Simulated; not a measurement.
# MgZn6: a trial structure relaxed, part 2 of 4

Aim: relax a trial structure of MgZn6 and see where it ends.

DFT PBE, scalar-relativistic, plane waves, PAW. Earlier steps stand in the parts before.

## Step 3: Coarse relaxation

input.yaml reads:

```yaml
crystal:
  lattice:
    - [4.74815604, 0.0, 0.0]
    - [0.0, 4.74815604, 0.0]
    - [0.0, 0.0, 4.74815604]
  atoms:
    - { symbol: Mg, position: [0.0, 0.0, 0.0] }
    - { symbol: Zn, position: [0.207, 0.5, 0.5] }
    - { symbol: Zn, position: [0.5, 0.207, 0.5] }
    - { symbol: Zn, position: [0.793, 0.5, 0.5] }
    - { symbol: Zn, position: [0.5, 0.793, 0.5] }
    - { symbol: Zn, position: [0.5, 0.5, 0.207] }
    - { symbol: Zn, position: [0.5, 0.5, 0.793] }
basis:
  ecutwfc: 420
kpoints:
  mp_grid: { grid: [4, 4, 4] }
hamiltonian:
  xc: pbe
scf:
  occupations: { method: gaussian, width: 0.1 }
  lower_state_search: "off"
output:
  forces: true
  stress: true
  eigenvalues: true
relax:
  adjacent_minimum: "off"
  f_tol: 0.04
  max_steps: 70
  cell: { stress_tol: 0.4 }
```

Run with:

```bash
$ dft run input.yaml --threads 1 --pin off --max-ram 2048MiB --backend cpu --events-out ev --progress --plain --runs-dir out
```

What it wrote:

```text
Warning: RAYON_NUM_THREADS=1 ignored (pool sized by the plan → 1); use --threads N
Engine: dft, x86_64-unknown-linux-gnu
Pseudopotentials: kind: paw
Pseudopotential: Mg, paw, valence charge 10, recommended cutoff 420 eV (normal), Mg.paw
Pseudopotential: Zn, paw, valence charge 12, recommended cutoff 420 eV (normal), Zn.paw
Functional definition: PBE
  parameter kappa = 0.804
  parameter beta = 0.06672455060314922
  exchange = pbe_x(kappa = kappa, mu = beta*pi^2/3)
  correlation = pbe_c(beta = beta)
Crystal: 7 atoms, lattice volume = 107.047 Å³
Basis set: ecut = 420 eV, 2103 PW (Γ), exchange–correlation on 64×64×64 points (8 copies of the dense FFT grid, shifted against one another)
Bands: 50, of which v1, the nominal top of the filled ones, is band 41 counted from 1 (40 counted from 0)
Symmetry: 48 space group operations
Space group: Pm-3m (ITA 221), of the structure as read, at distance tolerance 4.7e-5 Å
k-points: 10 of 64
Non-local potential: Mg, projectors of the file, l = 0: 3, l = 1: 2, l = 2: 1
Non-local potential: Zn, projectors of the file, l = 0: 2, l = 1: 2, l = 2: 3, l = 3: 1
PAW form: soft (Blöchl's): semilocal exchange-correlation on the pseudo side does not see the compensation charge
PAW one-centre angular grid: Mg, 110 points (default); XC on 64 Gauss nodes
PAW one-centre angular grid: Zn, 590 points (default); XC on 64 Gauss nodes
Initial density: superposition of atomic densities (neutral atoms: chi_scale 0, normalization atom), corrected by the library's trained network
Initial wavefunctions: pseudopotential atomic-orbital guess
Functional: x = pbe(κ = 0.804, μ = 0.2195149727645171), c = pbe(β = 0.06672455060314922)
SCF iter   1: F=—  HF=-21815.937377 eV  |F-HF|=—  |Δ(HF+E_count)|=         —  Δρ=8.63e-3  dr2=3.58e-1  ethr=1.77e-3  ⟨swp⟩=9.3  Hψ=2743  notcnv=0  defer=3
preconditioner: auto → LDOS  [insulator: Δε(μ)=0.277 eV  Ē_g=12.391 eV  σ=0.100 eV  W_gap=0.69  n_scr=26 (ndim 8)  ℏωp=30.9 eV  f_vac=0.011  D(μ)=2.18/eV (n_scr^D=18)  ε∞_Penn≈7.2  β→1.0]
SCF iter   2: F=—  HF=-21815.894994 eV  |F-HF|=—  |Δ(HF+E_count)|=   4.24e-2  Δρ=9.21e-3  dr2=1.67e-1  ethr=4.36e-4  ⟨swp⟩=2.9  Hψ=1046  notcnv=0  defer=28
preconditioner: auto → Resta (q_TF=auto, 2.610 Å⁻¹)  ε∞=6.9  [insulator: Δε(μ)=0.171 eV  Ē_g=12.753 eV  σ=0.100 eV  W_gap=0.64  n_scr=26 (ndim 8)  ℏωp=30.9 eV  f_vac=0.010  D(μ)=2.90/eV (n_scr^D=18)  ε∞_Penn≈6.9  β→0.5]
SCF iter   3: F=—  HF=-21815.847181 eV  |F-HF|=—  |Δ(HF+E_count)|=   4.78e-2  Δρ=2.03e-3  dr2=1.25e-2  ethr=2.04e-4  ⟨swp⟩=2.2  Hψ=914  notcnv=0  defer=28
SCF iter   4: F=—  HF=-21815.845425 eV  |F-HF|=—  |Δ(HF+E_count)|=   1.76e-3  Δρ=2.04e-3  dr2=3.10e-3  ethr=1.52e-5  ⟨swp⟩=2.0  Hψ=936  notcnv=0  defer=25
SCF iter   5: F=—  HF=-21815.843915 eV  |F-HF|=—  |Δ(HF+E_count)|=   1.51e-3  Δρ=2.88e-4  dr2=1.18e-4  ethr=3.78e-6  ⟨swp⟩=2.0  Hψ=853  notcnv=0  defer=25
SCF iter   6: F=—  HF=-21815.843892 eV  |F-HF|=—  |Δ(HF+E_count)|=   2.33e-5  Δρ=1.26e-4  dr2=6.82e-5  ethr=1.44e-7  ⟨swp⟩=2.1  Hψ=892  notcnv=0  defer=25
SCF iter   7: F=—  HF=-21815.843731 eV  |F-HF|=—  |Δ(HF+E_count)|=   1.61e-4  Δρ=2.72e-5  dr2=1.57e-6  ethr=8.32e-8  ⟨swp⟩=2.0  Hψ=526  notcnv=0  defer=25
SCF iter   8: F=-21815.843731 eV  HF=-21815.843731 eV  |F-HF|=2.18e-8  |Δ(HF+E_count)|=   3.33e-7  Δρ=5.81e-6  dr2=3.57e-8  ethr=1.22e-10  ⟨swp⟩=10.7  Hψ=2728  notcnv=0
SCF 1 converged in 8 iterations: F = -21815.843731 eV  dr2 = 3.57e-8
relax step   1: F+E_penalty+E_count = -21815.84373070 eV  Δ(F+E_penalty+E_count) = +0.000e0 eV  max|allowed force component| = 1.275e1 eV/Å  Δτ_max = 0.0000 Å  P = +95.378 GPa  Ω = 107.047 Å³  (8 SCF iters, dr2 threshold 1.00e-7 eV, accepted)
Crystal: 7 atoms, lattice volume = 123.860 Å³
Basis set: ecut = 420 eV, 2469 PW (Γ), exchange–correlation on 64×64×64 points (8 copies of the dense FFT grid, shifted against one another)
Initial density: handed on by an earlier stage of this run
Initial wavefunctions: those handed on with the density
iter 1 solved again at ethr=3.84e-4 eV; its pass at ethr=3.10e-3 eV (dr2=3.15e-1 eV) is discarded
SCF iter   1: F=—  HF=-21825.348704 eV  |F-HF|=—  |Δ(HF+E_count)|=         —  Δρ=1.70e-2  dr2=3.09e-1  ethr=3.84e-4  ⟨swp⟩=1.5  Hψ=2841  notcnv=0
preconditioner: auto → LDOS  [metal: Δε(μ)=0.081 eV  Ē_g=11.735 eV  σ=0.100 eV  W_gap=0.41  n_scr=32 (ndim 8)  ℏωp=28.7 eV  f_vac=0.027  D(μ)=4.36/eV (n_scr^D=32)  β→1.0]
SCF iter   2: F=—  HF=-21825.291472 eV  |F-HF|=—  |Δ(HF+E_count)|=   5.72e-2  Δρ=1.68e-2  dr2=1.78e-1  ethr=3.77e-4  ⟨swp⟩=3.0  Hψ=1042  notcnv=0
SCF iter   3: F=—  HF=-21825.254445 eV  |F-HF|=—  |Δ(HF+E_count)|=   3.70e-2  Δρ=5.24e-3  dr2=2.02e-2  ethr=2.17e-4  ⟨swp⟩=2.0  Hψ=1015  notcnv=0  defer=25
SCF iter   4: F=—  HF=-21825.243938 eV  |F-HF|=—  |Δ(HF+E_count)|=   1.05e-2  Δρ=1.17e-3  dr2=1.01e-3  ethr=2.46e-5  ⟨swp⟩=2.0  Hψ=857  notcnv=0  defer=25
SCF iter   5: F=—  HF=-21825.244544 eV  |F-HF|=—  |Δ(HF+E_count)|=   6.05e-4  Δρ=4.29e-4  dr2=9.73e-5  ethr=1.23e-6  ⟨swp⟩=2.0  Hψ=848  notcnv=0  defer=25
SCF iter   6: F=—  HF=-21825.244482 eV  |F-HF|=—  |Δ(HF+E_count)|=   6.17e-5  Δρ=1.19e-4  dr2=1.35e-5  ethr=1.19e-7  ⟨swp⟩=2.3  Hψ=880  notcnv=0  defer=25
SCF iter   7: F=-21825.244483 eV  HF=-21825.244483 eV  |F-HF|=1.32e-8  |Δ(HF+E_count)|=   1.19e-6  Δρ=1.39e-5  dr2=1.22e-7  ethr=8.54e-10  ⟨swp⟩=9.8  Hψ=2989  notcnv=0
SCF 2 converged in 7 iterations: F = -21825.244483 eV  dr2 = 1.22e-7
relax step   2: F+E_penalty+E_count = -21825.24448303 eV  Δ(F+E_penalty+E_count) = -9.401e0 eV  max|allowed force component| = 2.812e0 eV/Å  Δτ_max = 0.0502 Å  P = +48.004 GPa  Ω = 123.860 Å³  energy of the carried Pulay correction = -2.120e-2 eV  (7 SCF iters, dr2 threshold 7.00e-7 eV, accepted)
Crystal: 7 atoms, lattice volume = 141.981 Å³
Basis set: ecut = 420 eV, 2777 PW (Γ), exchange–correlation on 64×64×64 points (8 copies of the dense FFT grid, shifted against one another)
iter 1 solved again at ethr=2.54e-4 eV; its pass at ethr=3.10e-3 eV (dr2=2.09e-1 eV) is discarded
SCF iter   1: F=—  HF=-21829.328261 eV  |F-HF|=—  |Δ(HF+E_count)|=         —  Δρ=1.34e-2  dr2=2.10e-1  ethr=2.54e-4  ⟨swp⟩=1.4  Hψ=3000  notcnv=0
preconditioner: auto → LDOS  [insulator: Δε(μ)=0.151 eV  Ē_g=10.910 eV  σ=0.100 eV  W_gap=0.66  n_scr=32 (ndim 8)  ℏωp=26.8 eV  f_vac=0.040  D(μ)=4.12/eV (n_scr^D=26)  ε∞_Penn≈7.0  β→1.0]
SCF iter   2: F=—  HF=-21829.321183 eV  |F-HF|=—  |Δ(HF+E_count)|=   7.08e-3  Δρ=1.60e-2  dr2=1.96e-1  ethr=2.54e-4  ⟨swp⟩=3.1  Hψ=1092  notcnv=0  defer=1
SCF iter   3: F=—  HF=-21829.255614 eV  |F-HF|=—  |Δ(HF+E_count)|=   6.56e-2  Δρ=2.15e-3  dr2=5.32e-3  ethr=2.39e-4  ⟨swp⟩=2.0  Hψ=1015  notcnv=0  defer=22
SCF iter   4: F=—  HF=-21829.255209 eV  |F-HF|=—  |Δ(HF+E_count)|=   4.05e-4  Δρ=7.68e-4  dr2=7.05e-4  ethr=6.49e-6  ⟨swp⟩=2.0  Hψ=843  notcnv=0  defer=22
SCF iter   5: F=—  HF=-21829.255804 eV  |F-HF|=—  |Δ(HF+E_count)|=   5.95e-4  Δρ=2.66e-4  dr2=1.18e-4  ethr=8.60e-7  ⟨swp⟩=2.2  Hψ=763  notcnv=0  defer=22
SCF iter   6: F=—  HF=-21829.255527 eV  |F-HF|=—  |Δ(HF+E_count)|=   2.76e-4  Δρ=6.47e-5  dr2=1.35e-5  ethr=1.44e-7  ⟨swp⟩=2.8  Hψ=890  notcnv=0  defer=22
SCF iter   7: F=-21829.255525 eV  HF=-21829.255525 eV  |F-HF|=6.98e-8  |Δ(HF+E_count)|=   2.26e-6  Δρ=8.99e-6  dr2=1.60e-7  ethr=8.54e-10  ⟨swp⟩=9.7  Hψ=2792  notcnv=0
SCF 3 converged in 7 iterations: F = -21829.255525 eV  dr2 = 1.60e-7
relax step   3: F+E_penalty+E_count = -21829.25552480 eV  Δ(F+E_penalty+E_count) = -4.011e0 eV  max|allowed force component| = 1.953e0 eV/Å  Δτ_max = 0.0017 Å  P = +25.794 GPa  Ω = 141.981 Å³  energy of the carried Pulay correction = -4.087e-2 eV  (7 SCF iters, dr2 threshold 7.00e-7 eV, accepted)
[... from here on, the SCF cycles and remarks between the steps are left out ...]
relax step   4: F+E_penalty+E_count = -21831.49023807 eV  Δ(F+E_penalty+E_count) = -2.235e0 eV  max|allowed force component| = 6.485e-1 eV/Å  Δτ_max = 0.0104 Å  P = +10.398 GPa  Ω = 161.731 Å³  energy of the carried Pulay correction = -5.936e-2 eV  (7 SCF iters, dr2 threshold 7.00e-7 eV, accepted)
relax step   5: F+E_penalty+E_count = -21832.03405445 eV  Δ(F+E_penalty+E_count) = -5.438e-1 eV  max|allowed force component| = 2.502e-1 eV/Å  Δτ_max = 0.0049 Å  P = +0.174 GPa  Ω = 178.517 Å³  energy of the carried Pulay correction = -7.312e-2 eV  (7 SCF iters, dr2 threshold 7.00e-7 eV, accepted)
relax step   6: F+E_penalty+E_count = -21832.03733249 eV  Δ(F+E_penalty+E_count) = -3.278e-3 eV  max|allowed force component| = 1.317e-1 eV/Å  Δτ_max = 0.0025 Å  P = -0.034 GPa  Ω = 178.867 Å³  energy of the carried Pulay correction = -7.339e-2 eV  (5 SCF iters, dr2 threshold 7.00e-7 eV, accepted)
relax step   7: F+E_penalty+E_count = -21832.03867856 eV  Δ(F+E_penalty+E_count) = -1.346e-3 eV  max|allowed force component| = 1.018e-3 eV/Å  Δτ_max = 0.0028 Å  P = -0.010 GPa  Ω = 178.823 Å³  energy of the carried Pulay correction = -7.336e-2 eV  (4 SCF iters, dr2 threshold 7.00e-7 eV, accepted)
relax step   8: F+E_penalty+E_count = -21832.89916511 eV  Δ(F+E_penalty+E_count) = -8.605e-1 eV  max|allowed force component| = 6.835e-2 eV/Å  Δτ_max = 0.0000 Å  P = +7.092 GPa  Ω = 178.823 Å³  stress off target by 7.09e0 GPa  SCF on the basis re-selected at this cell (its energy is not comparable with the rows above)  (9 SCF iters)
relax step   9: F+E_penalty+E_count = -21833.35909813 eV  Δ(F+E_penalty+E_count) = -4.599e-1 eV  max|allowed force component| = 4.853e-2 eV/Å  Δτ_max = 0.0014 Å  P = +3.970 GPa  Ω = 192.602 Å³  energy of the carried Pulay correction = -6.443e-3 eV  (6 SCF iters, dr2 threshold 7.00e-7 eV, accepted)
relax step  10: F+E_penalty+E_count = -21833.68385112 eV  Δ(F+E_penalty+E_count) = -3.248e-1 eV  max|allowed force component| = 5.707e-3 eV/Å  Δτ_max = 0.0038 Å  P = +0.780 GPa  Ω = 217.345 Å³  energy of the carried Pulay correction = -2.414e-2 eV  (7 SCF iters, dr2 threshold 7.00e-7 eV, accepted)
relax step  11: F+E_penalty+E_count = -21833.69226093 eV  Δ(F+E_penalty+E_count) = -8.410e-3 eV  max|allowed force component| = 9.191e-3 eV/Å  Δτ_max = 0.0020 Å  P = -0.292 GPa  Ω = 229.216 Å³  energy of the carried Pulay correction = -3.271e-2 eV  (6 SCF iters, dr2 threshold 7.00e-7 eV, accepted)
Basis set: ecut = 420 eV, 4457 PW (Γ), exchange–correlation on 90×90×90 points (8 copies of the dense FFT grid, shifted against one another)
iter 1 solved again at ethr=1.30e-6 eV; its pass at ethr=3.10e-3 eV (dr2=1.07e-3 eV) is discarded
SCF iter   1: F=—  HF=-21833.577667 eV  |F-HF|=—  |Δ(HF+E_count)|=         —  Δρ=1.82e-3  dr2=7.56e-4  ethr=1.30e-6  ⟨swp⟩=2.5  Hψ=3424  notcnv=0
preconditioner: auto → LDOS  [metal: Δε(μ)=0.103 eV  Ē_g=8.790 eV  σ=0.100 eV  W_gap=0.45  n_scr=56 (ndim 8)  ℏωp=21.1 eV  f_vac=0.137  D(μ)=6.20/eV (n_scr^D=32)  β→1.0]
SCF iter   2: F=—  HF=-21833.719058 eV  |F-HF|=—  |Δ(HF+E_count)|=   1.41e-1  Δρ=6.88e-4  dr2=8.85e-4  ethr=9.22e-7  ⟨swp⟩=3.0  Hψ=917  notcnv=0
SCF iter   3: F=—  HF=-21833.717192 eV  |F-HF|=—  |Δ(HF+E_count)|=   1.87e-3  Δρ=2.05e-4  dr2=7.27e-5  ethr=9.22e-7  ⟨swp⟩=2.0  Hψ=857  notcnv=0
SCF iter   4: F=—  HF=-21833.717839 eV  |F-HF|=—  |Δ(HF+E_count)|=   6.47e-4  Δρ=1.59e-4  dr2=3.78e-5  ethr=8.87e-8  ⟨swp⟩=2.9  Hψ=908  notcnv=0
SCF iter   5: F=—  HF=-21833.718720 eV  |F-HF|=—  |Δ(HF+E_count)|=   8.81e-4  Δρ=3.20e-5  dr2=2.76e-6  ethr=4.60e-8  ⟨swp⟩=2.6  Hψ=834  notcnv=0
SCF iter   6: F=—  HF=-21833.718725 eV  |F-HF|=—  |Δ(HF+E_count)|=   5.38e-6  Δρ=9.57e-6  dr2=1.77e-7  ethr=3.37e-9  ⟨swp⟩=2.0  Hψ=902  notcnv=0
SCF iter   7: F=—  HF=-21833.718728 eV  |F-HF|=—  |Δ(HF+E_count)|=   2.78e-6  Δρ=1.61e-6  dr2=1.25e-8  ethr=2.16e-10  ⟨swp⟩=2.0  Hψ=604  notcnv=0
SCF iter   8: F=-21833.718728 eV  HF=-21833.718728 eV  |F-HF|=2.18e-10  |Δ(HF+E_count)|=   5.40e-9  Δρ=5.70e-7  dr2=6.44e-10  ethr=5.46e-12  ⟨swp⟩=4.6  Hψ=1855  notcnv=0
SCF 12 converged in 8 iterations: F = -21833.718728 eV  dr2 = 6.44e-10
relax step  12: F+E_penalty+E_count = -21833.71872772 eV  Δ(F+E_penalty+E_count) = -2.647e-2 eV  max|allowed force component| = 9.112e-3 eV/Å  Δτ_max = 0.0000 Å  P = -0.186 GPa  Ω = 229.216 Å³  stress off target by 1.86e-1 GPa  SCF on the basis re-selected at this cell (its energy is not comparable with the rows above)  (8 SCF iters)
basis re-selected at this cell: Δ(F+E_penalty+E_count) = -2.647e-2 eV, ΔP = +0.106 GPa vs the last step (what re-selecting the basis moved, of the pressure what is left beyond the Pulay correction that the steps carried, after the strain that the cell walked since its last selection, with what the two solves' SCF thresholds leave and, on support functions, any second-order correction that the steps lacked; it is no measure of the basis error at this ecutwfc). The dense FFT grid was sized anew with the basis: this SCF ran on 45×45×45 points, the steps before it on 40×40×40, so part of this shift can come from that change (see relax.cell in the input reference). This SCF's stress stands 1.86e-1 GPa from its target on what of the cell is left free (relax.cell.stress_tol is 4.00e-1 GPa) and its largest allowed force component is 9.11e-3 eV/Å (relax.f_tol is 4.00e-2 eV/Å): within both
SCF converged after 8 iterations
Free energy (F): -21833.718728 eV
Harris-Foulkes:  -21833.718728 eV  (|F-HF|=2.18e-10)
Internal energy: -21833.687586 eV  (E = F + TS)
E sigma→0 (E₀):  -21833.703157 eV
Entropy (-TS):   -0.031142 eV (-4.449 meV/atom)
Fermi energy:    3.010123 eV
--- Per-component energies (eV) ---
  E_band       = -637.244639
  E_kinetic    = 852.492812
  E_local      = -16445.597937  (includes V_loc(G=0)·N_el)
  E_nonlocal   = 3759.227489
  E_hartree    = 6957.061455
  E_xc         = -846.372673
  E_vxc        = -340.173944  (∫ρ·V_xc dr)
  E_paw        = -11239.947528  (= ΣΔE_a)
  E_vpaw       = -2377.316616  (= ΣTr[D̂ρ^β])
  E_aug_tail   = -0.002223  (compensation charges beyond the density's cutoff)
  E_ewald      = -4870.548981
  E_smearing   = -0.031142  (= −TS)
  E_closure    = -0.000000  (closes the sum)
  Σ components = -21833.718728   (vs F -21833.718728, Δ=0.00e0)
--- Forces (eV/Å), atoms counted from 1 ---
  atom   1  Mg    -0.00000000    -0.00000000     0.00000000
  atom   2  Zn    -0.00911183     0.00000000    -0.00000000
  atom   3  Zn    -0.00000000    -0.00911183    -0.00000000
  atom   4  Zn     0.00911183    -0.00000000     0.00000000
  atom   5  Zn     0.00000000     0.00911183     0.00000000
  atom   6  Zn     0.00000000     0.00000000    -0.00911183
  atom   7  Zn    -0.00000000    -0.00000000     0.00911183
  max |Σ_I F_I| component: 3.99e-17 eV/Å
--- Stress (GPa, compression-positive) ---
       -0.186103       0.000000       0.000000
        0.000000      -0.186103      -0.000000
        0.000000      -0.000000      -0.186103
  P = ⅓ Tr σ = -0.1861 GPa (-1.861 kbar)
--- Band table (eV; the first three rows and the last of 10) ---
  k-point 0: bands = ["-73.8152", "-40.5776", "-40.5776", "-40.5776", "-5.6164", "-4.6204", "-4.6204", "-4.6204", "-4.3995", "-4.3995", "-4.3645", "-4.3645", "-4.3645", "-4.2985", "-4.2985", "-4.2985", "-4.2908", "-4.2908", "-4.2668", "-3.9718", "-3.9718", "-3.9718", "-3.8983", "-3.8983", "-3.8983", "-3.8705", "-3.8469", "-3.8469", "-3.7573", "-3.7246", "-3.7246", "-3.7246", "-3.5004", "-3.5004", "-3.5004", "0.3655", "0.3655", "0.5073", "0.5073", "0.5073", "1.0859", "3.2098", "5.4522", "5.4522", "5.4522", "5.8706", "5.8706", "5.8706", "6.5151", "6.5151"]
  k-point 1: bands = ["-73.8152", "-40.5776", "-40.5776", "-40.5776", "-5.5219", "-4.7017", "-4.5983", "-4.5983", "-4.4458", "-4.4458", "-4.3986", "-4.3868", "-4.3569", "-4.3173", "-4.2921", "-4.2819", "-4.2585", "-4.2136", "-4.2136", "-4.0055", "-4.0055", "-3.9496", "-3.9268", "-3.8617", "-3.8469", "-3.8423", "-3.8423", "-3.7943", "-3.7431", "-3.7239", "-3.7239", "-3.7150", "-3.5660", "-3.5660", "-3.5004", "-1.0194", "0.3944", "0.6629", "0.6629", "0.9738", "2.5507", "2.9109", "4.2466", "4.2466", "5.5112", "5.8368", "6.1214", "6.3410", "6.3410", "7.5287"]
  k-point 2: bands = ["-73.8152", "-40.5776", "-40.5776", "-40.5776", "-5.4026", "-4.8021", "-4.5489", "-4.5489", "-4.5221", "-4.5221", "-4.3978", "-4.3785", "-4.3455", "-4.3245", "-4.3002", "-4.2958", "-4.2354", "-4.1516", "-4.1516", "-4.0391", "-4.0391", "-3.9545", "-3.9111", "-3.8934", "-3.8469", "-3.7479", "-3.7479", "-3.7319", "-3.7209", "-3.7209", "-3.7172", "-3.6811", "-3.6811", "-3.6785", "-3.5004", "-1.6448", "0.4244", "0.8496", "0.8496", "1.2284", "2.2201", "3.6119", "3.6119", "4.5128", "5.4346", "5.5752", "5.9532", "6.9824", "6.9824", "7.0214"]
  k-point 9: bands = ["-73.8152", "-40.5776", "-40.5776", "-40.5776", "-4.6746", "-4.6746", "-4.6746", "-4.6626", "-4.6626", "-4.6626", "-4.6153", "-4.3605", "-4.2055", "-4.2055", "-4.1945", "-4.1945", "-4.1945", "-4.1861", "-4.1861", "-4.1861", "-3.9857", "-3.9857", "-3.9857", "-3.9674", "-3.9674", "-3.9674", "-3.9220", "-3.9220", "-3.6881", "-3.6200", "-3.6200", "-3.6200", "-3.5337", "-3.5337", "-3.3582", "-1.1670", "-1.1670", "-1.1670", "2.0961", "2.3117", "2.3117", "2.3117", "5.1981", "5.1981", "5.1981", "6.8714", "6.8714", "7.4776", "7.4776", "7.4776"]
--- Relaxed structure (10 steps of the walk, 10 accepted, 2 SCFs on fresh bases) ---
  F+E_penalty+E_count = -21833.71872772 eV   max|allowed force component| = 9.112e-3 eV/Å   (the final SCF, on the basis selected at the relaxed cell)
  cell:  # Å, volume = 229.2157 Å³
    - [6.119953267198219, 3.0814879110195774e-33, -3.3382785702712086e-33]
    - [3.0814879110195774e-33, 6.119953267198219, 2.5679065925163143e-34]
    - [-2.311115933264683e-33, 2.5679065925163143e-34, 6.119953267198219]
  atoms:
    - { symbol: Mg, position: [-1.2395694005772158e-18, -6.524049476722171e-19, -1.3048098953444387e-19] }
    - { symbol: Zn, position: [0.19396335609846985, 0.5, 0.5] }
    - { symbol: Zn, position: [0.5, 0.19396335609846985, 0.5] }
    - { symbol: Zn, position: [0.8060366439015301, 0.5, 0.5] }
    - { symbol: Zn, position: [0.5, 0.8060366439015301, 0.5] }
    - { symbol: Zn, position: [0.5, 0.5, 0.19396335609846985] }
    - { symbol: Zn, position: [0.5, 0.5, 0.8060366439015301] }
```

Wall time 86 s (1 thread of Intel Xeon Platinum 8488C (Sapphire Rapids), shared host); peak memory 0.56 GiB.

Step by step:

| step | energy from step 1 (eV/cell) | largest force component (eV/Å) | pressure (GPa) | volume (Å³) |
| --- | --- | --- | --- | --- |
| 1 | 0.0000 | 12.7484 | 95.38 | 107.05 |
| 2 | -9.4008 | 2.8117 | 48.00 | 123.86 |
| 3 | -13.4118 | 1.9535 | 25.79 | 141.98 |
| 4 | -15.6465 | 0.6485 | 10.40 | 161.73 |
| 5 | -16.1903 | 0.2502 | 0.17 | 178.52 |
| 6 | -16.1936 | 0.1317 | -0.03 | 178.87 |
| 7 | -16.1949 | 0.0010 | -0.01 | 178.82 |
| 8 | -17.0554 | 0.0683 | 7.09 | 178.82 |
| 9 | -17.5154 | 0.0485 | 3.97 | 192.60 |
| 10 | -17.8401 | 0.0057 | 0.78 | 217.35 |
| 11 | -17.8485 | 0.0092 | -0.29 | 229.22 |
| 12 | -17.8750 | 0.0091 | -0.19 | 229.22 |

Step 1 is the start. Steps 8, 12 each repeat the geometry before them on a plane-wave basis chosen anew, so the energy can jump there without any move.

|  | before | after | change |
| --- | --- | --- | --- |
| a (Å) | 4.748 | 6.120 | +28.9 % |
| b (Å) | 4.748 | 6.120 | +28.9 % |
| c (Å) | 4.748 | 6.120 | +28.9 % |
| volume (Å³/atom) | 15.29 | 32.75 | +114.1 % |
| shortest distance (Å) | 1.966 | 2.374 | +20.8 % |
| space group (0.01 Å) | Pm-3m | Pm-3m | same |

The run keeps the 48 symmetry operations of the start, so it could not have lowered the symmetry.

(Part 2 of 4 ends here.)
